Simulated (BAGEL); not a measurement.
# HF/6-31G(d) (density fitting with qzvpp-jkfit, spherical functions) run of SiNH3Cl2 (SMILES N[SiH](Cl)Cl)

Aim: the vertical singlet–triplet gap of SiNH3Cl2 at HF/6-31G* (density fitting with qzvpp-jkfit, spherical functions), from 2 runs. 

Program for the calculation: BAGEL 1.2.2.

6 further runs of the same task are left out: 6 that didn't finish.

## (1) The system as given

SiNH3Cl2 has 7 atoms, charge 0, and is taken as a singlet. As SMILES, `N[SiH](Cl)Cl`. The shape is that of a PBE0-D4/def2-TZVP optimisation. This is one conformer, not always the lowest.

Bond lengths: N1–Si2 1.692 Å, Si2–Cl3 2.041 Å, Si2–Cl4 2.056 Å, N1–H5 1.007 Å, N1–H6 1.008 Å, Si2–H7 1.472 Å. Angles: N1–Si2–Cl3 107.5°, N1–Si2–Cl4 115.1°, Cl3–Si2–Cl4 107.0°, N1–Si2–H7 110.1°, Cl3–Si2–H7 110.9°, Cl4–Si2–H7 106.3°, Si2–N1–H5 120.6°, Si2–N1–H6 120.1°, H5–N1–H6 111.9°.

## (2) A single-point energy at HF/6-31G(d) (density fitting with qzvpp-jkfit, spherical functions)

Input file input.json:

```json
{ "bagel": [

{
  "title": "molecule",
  "basis": "6-31gs.json",
  "df_basis": "qzvpp-jkfit",
  "angstrom": "true",
  "geometry": [
    { "atom": "N", "xyz": [      -0.051800,       1.099600,      -0.066300 ] },
    { "atom": "Si", "xyz": [       0.221700,      -0.569500,      -0.034800 ] },
    { "atom": "Cl", "xyz": [       0.681000,      -1.079600,       1.887200 ] },
    { "atom": "Cl", "xyz": [      -1.383000,      -1.725700,      -0.595200 ] },
    { "atom": "H", "xyz": [      -0.591000,       1.544900,       0.658900 ] },
    { "atom": "H", "xyz": [      -0.138200,       1.580900,      -0.947500 ] },
    { "atom": "H", "xyz": [       1.322600,      -0.918600,      -0.947800 ] }
  ]
},

{
  "title": "hf"
},

{
  "title": "print",
  "file": "orbitals.molden",
  "orbitals": "true"
}

]}
```

The basis set 6-31G* is read from a file made from the Basis Set Exchange's data (not shown).

Launch:

```
$ BAGEL_NUM_THREADS=1 BAGEL input.json > input.out
```

Log:

```text
* using 1 threads per process

  ===============================================================
  ===============================================================

  *** Geometry ***

  { "atom" : "N", "xyz" : [     -0.097888,      2.077943,     -0.125289 ] },
  { "atom" : "Si", "xyz" : [      0.418952,     -1.076199,     -0.065762 ] },
  { "atom" : "Cl", "xyz" : [      1.286903,     -2.040148,      3.566291 ] },
  { "atom" : "Cl", "xyz" : [     -2.613491,     -3.261100,     -1.124765 ] },
  { "atom" : "H", "xyz" : [     -1.116828,      2.919438,      1.245141 ] },
  { "atom" : "H", "xyz" : [     -0.261160,      2.987468,     -1.790516 ] },
  { "atom" : "H", "xyz" : [      2.499352,     -1.735902,     -1.791082 ] },

  Number of auxiliary basis functions:      515

  Since a DF basis is specified, we compute 2- and 3-index integrals:
    o Being stored without compression. Storage requirement is 0.023 GB

  Number of basis functions:       74
  Number of electrons      :       58

    * METHOD: MOLECULE                             0.26

  *** RHF ***

  === Nuclear Repulsion ===
   277.9557994470

      * DIIS with orbital gradients will be used.

  === RHF iteration (6-31gs.json) ===
      0      -1264.04299057          0.01791028           0.09
      1      -1264.16528796          0.00954670           0.09
      2      -1264.20397132          0.00120265           0.09
      3      -1264.20489970          0.00029588           0.09
      4      -1264.20496815          0.00006728           0.09
      5      -1264.20497208          0.00001697           0.09
      6      -1264.20497245          0.00000512           0.09
      7      -1264.20497249          0.00000119           0.09
      8      -1264.20497249          0.00000037           0.09
      9      -1264.20497249          0.00000014           0.09
     10      -1264.20497249          0.00000004           0.09
     11      -1264.20497249          0.00000001           0.09
     12      -1264.20497249          0.00000000           0.09
    * SCF iteration converged.

    * Permanent dipole moment:
           (    0.003055,    -1.021077,     0.517754) a.u.

    * METHOD: HF                                   1.33

    * METHOD: PRINT                                0.01

  ===============================================================
```

Run time: 1.8 s. Hardware: 1 thread of Arm Neoverse V2, shared host; peak memory 0.12 GiB.

## (3) The triplet

Input file job.json:

```json
{ "bagel" : [

{
  "title" : "molecule",
  "basis" : "6-31gs.json",
  "df_basis" : "qzvpp-jkfit",
  "angstrom" : "true",
  "geometry" : [
    { "atom" : "N", "xyz" : [   -0.051800,    1.099600,   -0.066300 ] },
    { "atom" : "Si", "xyz" : [    0.221700,   -0.569500,   -0.034800 ] },
    { "atom" : "Cl", "xyz" : [    0.681000,   -1.079600,    1.887200 ] },
    { "atom" : "Cl", "xyz" : [   -1.383000,   -1.725700,   -0.595200 ] },
    { "atom" : "H", "xyz" : [   -0.591000,    1.544900,    0.658900 ] },
    { "atom" : "H", "xyz" : [   -0.138200,    1.580900,   -0.947500 ] },
    { "atom" : "H", "xyz" : [    1.322600,   -0.918600,   -0.947800 ] }
  ]
},
{ "title" : "uhf", "nopen" : 2 },
{ "title" : "print", "file" : "orbitals.molden", "orbitals" : "true" }

]}
```

The basis set 6-31G* is read from a file made from the Basis Set Exchange's data (not shown).

Launch:

```
$ BAGEL_NUM_THREADS=1 BAGEL job.json > job.out
```

Log:

```text
* using 1 threads per process

  ===============================================================
  ===============================================================

  *** Geometry ***

  { "atom" : "N", "xyz" : [     -0.097888,      2.077943,     -0.125289 ] },
  { "atom" : "Si", "xyz" : [      0.418952,     -1.076199,     -0.065762 ] },
  { "atom" : "Cl", "xyz" : [      1.286903,     -2.040148,      3.566291 ] },
  { "atom" : "Cl", "xyz" : [     -2.613491,     -3.261100,     -1.124765 ] },
  { "atom" : "H", "xyz" : [     -1.116828,      2.919438,      1.245141 ] },
  { "atom" : "H", "xyz" : [     -0.261160,      2.987468,     -1.790516 ] },
  { "atom" : "H", "xyz" : [      2.499352,     -1.735902,     -1.791082 ] },

  Number of auxiliary basis functions:      515

  Since a DF basis is specified, we compute 2- and 3-index integrals:
    o Being stored without compression. Storage requirement is 0.023 GB

  Number of basis functions:       74
  Number of electrons      :       58

    * METHOD: MOLECULE                             0.26

  *** Open-shell HF ***

  === Nuclear Repulsion ===
   277.9557994470

      * DIIS with orbital gradients will be used.

  === UHF iteration (6-31gs.json) ===
      0      -1263.58823185          0.03813648           0.18
      1      -1263.68126702          0.03772745           0.18
      2      -1263.75253068          0.02838715           0.18
      3      -1263.88550201          0.00577958           0.18
      4      -1263.91149774          0.00442246           0.18
      5      -1263.93674723          0.00229513           0.18
      6      -1263.94585664          0.00108353           0.18
      7      -1263.94704014          0.00110972           0.18
      8      -1263.94808301          0.00047770           0.18
      9      -1263.94885037          0.00034079           0.18
     10      -1263.94912964          0.00012834           0.18
     11      -1263.94920015          0.00009051           0.18
     12      -1263.94923277          0.00004475           0.18
     13      -1263.94923921          0.00002851           0.18
     14      -1263.94924337          0.00001280           0.18
     15      -1263.94924400          0.00000900           0.18
     16      -1263.94924459          0.00000677           0.18
     17      -1263.94924494          0.00000433           0.18
     18      -1263.94924512          0.00000225           0.18
     19      -1263.94924515          0.00000130           0.18
     20      -1263.94924516          0.00000080           0.18
     21      -1263.94924517          0.00000041           0.18
     22      -1263.94924517          0.00000023           0.17
     23      -1263.94924517          0.00000016           0.18
     24      -1263.94924517          0.00000010           0.18
     25      -1263.94924517          0.00000006           0.18
     26      -1263.94924517          0.00000003           0.18
     27      -1263.94924517          0.00000002           0.18
     28      -1263.94924517          0.00000001           0.18
    * SCF iteration converged.

    * S^2 (UHF) is 2.0082

    * Permanent dipole moment:
           (   -0.322170,    -1.047843,    -0.007618) a.u.

    * METHOD: UHF                                  5.30

    * METHOD: PRINT                                0.01

  ===============================================================
```

It took 6 s on 1 thread of Arm Neoverse V2, shared host; peak memory 0.11 GiB.

## (4) Outcome

Level: HF/6-31G* (density fitting with qzvpp-jkfit, spherical functions).

```
                                        quantity           value
                           singlet: total energy  -1264.20497 Eh
                          singlet: dipole moment          2.91 D
                            singlet: HOMO energy       -11.78 eV
                            singlet: LUMO energy         4.07 eV
                          singlet: HOMO–LUMO gap        15.85 eV
                           triplet: total energy  -1263.94925 Eh
                          triplet: dipole moment          2.79 D
                                   triplet: ⟨S²⟩           2.008
vertical energy of the triplet above the singlet        6.959 eV
```

In words: At this shape the triplet lies 6.96 eV (160 kcal/mol) above the singlet.
